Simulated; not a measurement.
# LaGa: the cost of one run

Method: DFT PBE, scalar-relativistic, plane waves, PAW.

**1. The structure to begin with**

Symmetry: Cmcm, No. 63, orthorhombic system. The conventional cell has a = 4.590 Å, b = 11.444 Å, c = 4.257 Å, α = 90.00°, β = 90.00°, γ = 90.00°. La (site symmetry m2m) is surrounded by 7 Ga at 3.24 to 3.36 Å. Ga (site symmetry m2m) has 2 Ga at 2.63 Å as nearest neighbours.

As a file:

```cif
data_structure
_symmetry_space_group_name_H-M 'Cmcm'
_symmetry_Int_Tables_number 63
_cell_length_a 4.5901
_cell_length_b 11.4436
_cell_length_c 4.2573
_cell_angle_alpha 90.000
_cell_angle_beta 90.000
_cell_angle_gamma 90.000
_cell_volume 223.62
loop_
_atom_site_label
_atom_site_type_symbol
_atom_site_symmetry_multiplicity
_atom_site_Wyckoff_symbol
_atom_site_fract_x
_atom_site_fract_y
_atom_site_fract_z
_atom_site_occupancy
La1 La 4 c 0.50000 0.63954 0.75000 1
Ga1 Ga 4 c 0.50000 0.93278 0.75000 1
```

The structure comes from the Materials Project (structure only).

**2. Self-consistent density**

Input file input.yaml:

```yaml
crystal:
  lattice:
    - [0.0, 0.0, 4.25725253]
    - [-4.59008117, 0.0, 0.0]
    - [2.295040585, -5.721805905, 0.0]
  atoms:
    - { symbol: La, position: [0.25, 0.86046027, 0.72092054] }
    - { symbol: La, position: [0.75, 0.13953973, 0.27907946] }
    - { symbol: Ga, position: [0.25, 0.56721559, 0.13443118] }
    - { symbol: Ga, position: [0.75, 0.43278441, 0.86556882] }
basis:
  ecutwfc: 420
  fft_grid_basis: typed
kpoints:
  mp_grid: { grid: [8, 8, 8] }
hamiltonian:
  xc: pbe
  pseudopotentials: { kind: paw }
scf:
  occupations: { method: gaussian, width: 0.05 }
output:
  forces: true
  stress: true
  eigenvalues: true
  bader: true
  write_density: true
  volumetric_format: npy
  elf: true
```

On the command line:

```
$ dft run input.yaml --threads 1 --pin off --max-ram 2560MiB --backend cpu --events-out ev --progress --plain --runs-dir out
```

**Question.** How long does this run take on 1 thread of Arm Neoverse N1, shared host, and how much memory does it need?

About 96 s, with a peak of 0.53 GiB.
